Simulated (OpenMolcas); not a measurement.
# A workflow on GaNH2F2 (SMILES [NH2][Ga]([F])[F])

We compute the energy (HF/ANO-R0), then the energy (CASSCF(2,2)/ANO-R1), then the energy along one coordinate (CASPT2(2,2)/ANO-R1), then an energy scan (SC-NEVPT2(2,2)/ANO-R1), then the energy along one coordinate (MC-PDFT[tPBE](2,2)/ANO-R1) of GaNH2F2. 

Program for the calculation: OpenMolcas 26.06.

## 1. The molecule

GaNH2F2 has 6 atoms, charge 0, and is taken as a singlet. As SMILES, `[NH2][Ga]([F])[F]`. The shape is that of a PBE0-D4/def2-TZVP optimisation.

Bond lengths: N1–Ga2 1.790 Å, Ga2–F3 1.739 Å, Ga2–F4 1.739 Å, N1–H5 1.006 Å, N1–H6 1.006 Å. Angles: N1–Ga2–F3 122.4°, N1–Ga2–F4 122.4°, F3–Ga2–F4 115.1°, Ga2–N1–H5 121.0°, Ga2–N1–H6 121.0°, H5–N1–H6 112.8°.

## 2. The energy at HF/ANO-R0 (sfX2C) (run 1)

File struct.xyz:

```xyz
6

N     -0.297500     0.963700    -0.172700
Ga     0.284200    -0.715300     0.042000
F      1.685000    -1.101600     0.997700
F     -0.455300    -2.067700    -0.763400
H      0.025100     1.704800     0.425700
H     -1.199500     1.152100    -0.575400
```

File step1.inp:

```
>>> EXPORT MOLCAS_PRINT=2

&GATEWAY
 COORD = struct.xyz
 BASIS = ANO-R0
 GROUP = NoSym

&SEWARD

&SCF
 PRORBITALS = 0

&LOCALISATION
 OCCUPIED
 FREEZE
 PIPEK-MEZEY

&LOCALISATION
 FILEORB = $Project.LocOrb
 VIRTUAL
 PIPEK-MEZEY
```

Launch:

```
$ export MOLCAS_MEM=1860
$ pymolcas step1.inp > step1.log
```

Standard output:

```text
--- Start Module: gateway ---
[...]
--- Stop Module: gateway /rc=_RC_ALL_IS_WELL_ ---
[...]
      Basis functions           35
[...]
       Convergence after  12 Iterations
[...]
::    Total SCF energy                              -2196.5166555858
[...]
      Total spin, S                                     0.0000000000
[...]
      Total electronic charge=   58.000000
      Total            charge=   -0.000000
[...]
      Dipole Moment (debye):
      Origin of the operator (angstrom)=    0.3058   -0.7576    0.0389
                   X= -1.0671E+00               Y=  1.7442E+00               Z=  3.4277E-01           Total=  2.0732E+00
      Quadrupole Moment (debye*angstrom):
[...]
--- Start Module: localisation ---
[...]
--- Stop Module: localisation /rc=_RC_ALL_IS_WELL_ ---
--- Start Module: localisation ---
[...]
--- Stop Module: localisation /rc=_RC_ALL_IS_WELL_ ---
[...]
```

It took 3.9 s on 1 thread of Arm Neoverse V2, shared host; peak memory 0.41 GiB.

## 3. A single-point energy at CASSCF(2,2)/ANO-R1 (sfX2C, RICD fitting) (run 2)

struct.xyz is that of step 2.

File step2.input:

```
>>> EXPORT MOLCAS_PRINT=2
&GATEWAY
Coord=struct.xyz
Basis=ANO-R0
Group=NoSym
&SEWARD
&RASSCF
FileOrb=$CurrDir/step1.LocOrb
Alter=2
1 21 29
1 30 31
Spin=1
Nactel=2 0 0
Inactive=28
Ras2=2
OrbListing=Nothing
>>> COPY $Project.RunFile RUNFIL1
>>> COPY $Project.RasOrb INPORB
&GATEWAY
Coord=struct.xyz
Basis=ANO-R1
Group=NoSym
RICD
&SEWARD
>>> COPY $Project.RunFile RUNFIL2
&EXPBAS
&RASSCF
FileOrb=$Project.ExpOrb
Spin=1
Nactel=2 0 0
Inactive=28
Ras2=2
OrbListing=Nothing
```

Launch:

```
$ export MOLCAS_MEM=1860
$ pymolcas step2.input > step2.log
```

Standard output:

```text
--- Start Module: gateway ---
[...]
--- Stop Module: gateway /rc=_RC_ALL_IS_WELL_ ---
[...]
      Basis functions           35
[...]
      Number of active orbitals                  2
[...]
      Spin quantum number                      0.0
[...]
      Active orbitals                            2
[...]
      Number of CSFs                             3
[...]
      Number of root(s) required                 1
[...]
      Convergence after 16 iterations
[...]
      printout of CI-coefficients larger than  0.05 for root  1
      energy=   -2196.530101
      conf/sym  11     Coeff  Weight
             1  20   0.99515 0.99032
             3  02  -0.09839 0.00968
      Natural orbitals and occupation numbers for root  1
      sym 1:   1.980638   0.019362
      ************************************************************************************************************************
      *                                                    Final results                                                     *
[...]
::    RASSCF root number  1 Total energy:  -2196.53010055
[...]
      Basis functions           91
[...]
--- Start Module: expbas ---
[...]
--- Stop Module: expbas /rc=_RC_ALL_IS_WELL_ ---
--- Start Module: rasscf ---
[...]
      Convergence after 16 iterations
[...]
      Natural orbitals and occupation numbers for root  1
      sym 1:   1.983993   0.016007
      ************************************************************************************************************************
      *                                                    Final results                                                     *
[...]
::    RASSCF root number  1 Total energy:  -2197.14857705
[...]
      Total electronic charge=   58.000000
      Total            charge=   -0.000000
[...]
      Dipole Moment (debye):
      Origin of the operator (angstrom)=    0.3058   -0.7576    0.0389
                   X= -1.5643E+00               Y=  2.9850E+00               Z=  1.8469E-01           Total=  3.3751E+00
      Quadrupole Moment (debye*angstrom):
[...]
--- Stop Module: rasscf /rc=_RC_ALL_IS_WELL_ ---
[...]
```

Run time: 15 s. Hardware: 1 thread of Arm Neoverse V2, shared host; peak memory 0.41 GiB.

## 4. The energy along one coordinate at CASPT2(2,2)/ANO-R1 (sfX2C, RICD fitting, ipea shift 0.25 Eh, pt2 variant SS) (run 3)

File step3.input:

```
>>> COPY $CurrDir/step2.RasOrb $Project.RasOrb
>>> ForEach K in (1, 2, 3, 4, 5, 6, 7, 8, 9)

&GATEWAY
  Coord=$CurrDir/point$K.xyz
  Basis=ANO-R1
  Group=NoSym
  RICD

&SEWARD

&RASSCF
  FileOrb=$Project.RasOrb
  Spin=1
  Nactel=2 0 0
  Inactive=28
  Ras2=2
  OrbListing=Nothing

&CASPT2
  Imaginary=0.2
  Frozen=12
>>> EndDo
```

Launch:

```
$ export MOLCAS_MEM=1860
$ pymolcas step3.input > step3.log
```

Standard output (excerpt; [...] marks lines left out):

```text
[...]
      Basis functions           91
[...]
      Number of active orbitals                  2
[...]
      Spin quantum number                      0.0
[...]
      Active orbitals                            2
[...]
      Number of CSFs                             3
[...]
      Number of root(s) required                 1
[...]
      Convergence after 11 iterations
[...]
      Natural orbitals and occupation numbers for root  1
      sym 1:   1.989051   0.010949
      ************************************************************************************************************************
      *                                                    Final results                                                     *
[...]
::    RASSCF root number  1 Total energy:  -2197.13577165
[...]
      E2 (Variational):          -0.9863752368
[...]
::    CASPT2 Root  1     Total energy:  -2198.12214689
[...]
      Convergence after 13 iterations
[...]
      Natural orbitals and occupation numbers for root  1
      sym 1:   1.983974   0.016026
      ************************************************************************************************************************
      *                                                    Final results                                                     *
[...]
      Convergence after 14 iterations
[...]
      Natural orbitals and occupation numbers for root  1
      sym 1:   1.843810   0.156190
      ************************************************************************************************************************
      *                                                    Final results                                                     *
[...]
      Convergence after 16 iterations
[...]
      Natural orbitals and occupation numbers for root  1
      sym 1:   1.678129   0.321871
      ************************************************************************************************************************
      *                                                    Final results                                                     *
[...]
      Convergence after 16 iterations
[...]
::    RASSCF root number  1 Total energy:  -2196.97607656
[...]
::    CASPT2 Root  1     Total energy:  -2197.94253888
[...]
      Convergence after 14 iterations
[...]
::    RASSCF root number  1 Total energy:  -2196.97481768
[...]
      E2 (Variational):          -0.9638876572
[...]
::    CASPT2 Root  1     Total energy:  -2197.93870533
[...]
```

It took 1.7 min on 1 thread of Arm Neoverse V2, shared host; peak memory 0.16 GiB.

The scan, from its lowest point:

| H5–N1 (Å) | energy (kJ/mol) |
| --- | --- |
| 0.905 | 32.9 |
| 1.006 | 0.0 |
| 1.106 | 16.7 |
| 1.257 | 85.5 |
| 1.458 | 200.3 |
| 1.710 | 330.9 |
| 2.011 | 439.8 |
| 2.414 | 504.5 |
| 3.017 | 514.5 |

## 5. The energy along one coordinate at SC-NEVPT2(2,2)/ANO-R1 (sfX2C, RICD fitting, pt2 variant SC-NEVPT2) (run 4)

File step4.inp:

```
>>> EXPORT MOLCAS_PRINT=2
>>> COPY $CurrDir/step2.RasOrb $Project.RasOrb
>>> ForEach K in (1, 2, 3, 4, 5, 6, 7, 8, 9)

&GATEWAY
 Coord=$CurrDir/point$K.xyz
 Basis=ANO-R1
 Group=NoSym
 RICD

&SEWARD

&RASSCF
 FileOrb=$Project.RasOrb
 Spin=1
 Nactel=2 0 0
 Inactive=28
 Ras2=2
 OrbListing=Nothing

&CASPT2
 SC-NEVPT2
 Frozen=12
>>> EndDo
```

Launch:

```
$ export MOLCAS_MEM=1860
$ pymolcas step4.inp > step4.log
```

Standard output (excerpt; [...] marks lines left out):

```text
[...]
      Basis functions           91
[...]
      Number of active orbitals                  2
[...]
      Spin quantum number                      0.0
[...]
      Active orbitals                            2
[...]
      Number of CSFs                             3
[...]
      Number of root(s) required                 1
[...]
      Convergence after 11 iterations
[...]
      Natural orbitals and occupation numbers for root  1
      sym 1:   1.989051   0.010949
      ************************************************************************************************************************
      *                                                    Final results                                                     *
[...]
::    RASSCF root number  1 Total energy:  -2197.13577165
[...]
      E2 (Variational):          -0.9840445517
[...]
::    SC-NEVPT2 Root  1     Total energy:  -2198.11976123
[...]
      Convergence after 13 iterations
[...]
      Natural orbitals and occupation numbers for root  1
      sym 1:   1.983974   0.016026
      ************************************************************************************************************************
      *                                                    Final results                                                     *
[...]
      Convergence after 14 iterations
[...]
      Natural orbitals and occupation numbers for root  1
      sym 1:   1.843810   0.156190
      ************************************************************************************************************************
      *                                                    Final results                                                     *
[...]
      Convergence after 16 iterations
[...]
      Natural orbitals and occupation numbers for root  1
      sym 1:   1.678129   0.321871
      ************************************************************************************************************************
      *                                                    Final results                                                     *
[...]
      Convergence after 16 iterations
[...]
::    RASSCF root number  1 Total energy:  -2196.97607656
[...]
::    SC-NEVPT2 Root  1     Total energy:  -2197.93927854
[...]
      Convergence after 14 iterations
[...]
::    RASSCF root number  1 Total energy:  -2196.97481768
[...]
      E2 (Variational):          -0.9610671924
[...]
::    SC-NEVPT2 Root  1     Total energy:  -2197.93588487
[...]
```

It took 99 s on 1 thread of Arm Neoverse V2, shared host; peak memory 0.16 GiB.

The scan, from its lowest point:

| H5–N1 (Å) | energy (kJ/mol) |
| --- | --- |
| 0.905 | 34.7 |
| 1.006 | 0.0 |
| 1.106 | 15.2 |
| 1.257 | 82.3 |
| 1.458 | 197.1 |
| 1.710 | 330.3 |
| 2.011 | 443.1 |
| 2.414 | 508.6 |
| 3.017 | 517.5 |

## 6. The energy along one coordinate at MC-PDFT[tPBE](2,2)/ANO-R1 (sfX2C, RICD fitting) (run 5)

File step5.inp:

```
>>> COPY $CurrDir/step2.RasOrb $Project.RasOrb
>>> ForEach K in (1, 2, 3, 4, 5, 6, 7, 8, 9)

&GATEWAY
  Coord=$CurrDir/point$K.xyz
  Basis=ANO-R1
  Group=NoSym
  RICD

&SEWARD

&RASSCF
  FileOrb=$Project.RasOrb
  Spin=1
  Nactel=2 0 0
  Inactive=28
  Ras2=2
  OrbListing=Nothing

&MCPDFT
  KSDFT=T:PBE
>>> EndDo
```

Launch:

```
$ export MOLCAS_MEM=1860
$ pymolcas step5.inp > step5.log
```

Standard output (excerpt; [...] marks lines left out):

```text
--- Start Module: gateway ---
[...]
      Basis functions           91
[...]
      Number of active orbitals                  2
[...]
      Spin quantum number                      0.0
[...]
      Active orbitals                            2
[...]
      Number of CSFs                             3
[...]
      Number of root(s) required                 1
[...]
      Convergence after 11 iterations
[...]
      Natural orbitals and occupation numbers for root  1
      sym 1:   1.989051   0.010949
      ************************************************************************************************************************
      *                                                    Final results                                                     *
[...]
::    RASSCF root number  1 Total energy:  -2197.13577165
[...]
::    MCPDFT root number  1 Total energy:  -2199.34783868
[...]
      Convergence after 13 iterations
[...]
      Natural orbitals and occupation numbers for root  1
      sym 1:   1.983974   0.016026
      ************************************************************************************************************************
      *                                                    Final results                                                     *
[...]
      Convergence after 14 iterations
[...]
      Natural orbitals and occupation numbers for root  1
      sym 1:   1.843810   0.156190
      ************************************************************************************************************************
      *                                                    Final results                                                     *
[...]
      Convergence after 16 iterations
[...]
      Natural orbitals and occupation numbers for root  1
      sym 1:   1.678129   0.321871
      ************************************************************************************************************************
      *                                                    Final results                                                     *
[...]
      Convergence after 16 iterations
[...]
::    RASSCF root number  1 Total energy:  -2196.97607656
[...]
::    MCPDFT root number  1 Total energy:  -2199.16184331
[...]
      Convergence after 14 iterations
[...]
::    RASSCF root number  1 Total energy:  -2196.97481768
[...]
      Total electronic charge=   58.000000
      Total            charge=   -0.000000
[...]
::    MCPDFT root number  1 Total energy:  -2199.15766153
[...]
```

It took 1.7 min on 1 thread of Arm Neoverse V2, shared host; peak memory 0.16 GiB.

The scan, from its lowest point:

| H5–N1 (Å) | energy (kJ/mol) |
| --- | --- |
| 0.905 | 34.1 |
| 1.006 | 0.0 |
| 1.106 | 15.1 |
| 1.257 | 81.3 |
| 1.458 | 194.7 |
| 1.710 | 328.6 |
| 2.011 | 447.1 |
| 2.414 | 522.4 |
| 3.017 | 533.4 |

## 7. What came out

```
                                                   quantity           value
                             run 1, HF/ANO-R0: total energy  -2196.51666 Eh
                            run 1, HF/ANO-R0: dipole moment          2.07 D
                              run 1, HF/ANO-R0: HOMO energy       -11.35 eV
                              run 1, HF/ANO-R0: LUMO energy         3.45 eV
                            run 1, HF/ANO-R0: HOMO–LUMO gap        14.79 eV
                    run 2, CASSCF(2,2)/ANO-R1: total energy  -2197.14858 Eh
  run 2, CASSCF(2,2)/ANO-R1: dipole moment (CASSCF density)          3.38 D
       run 3, CASPT2(2,2)/ANO-R1: lowest energy of the scan  -2198.13468 Eh
    run 4, SC-NEVPT2(2,2)/ANO-R1: lowest energy of the scan  -2198.13299 Eh
run 5, MC-PDFT[tPBE](2,2)/ANO-R1: lowest energy of the scan  -2199.36081 Eh
```
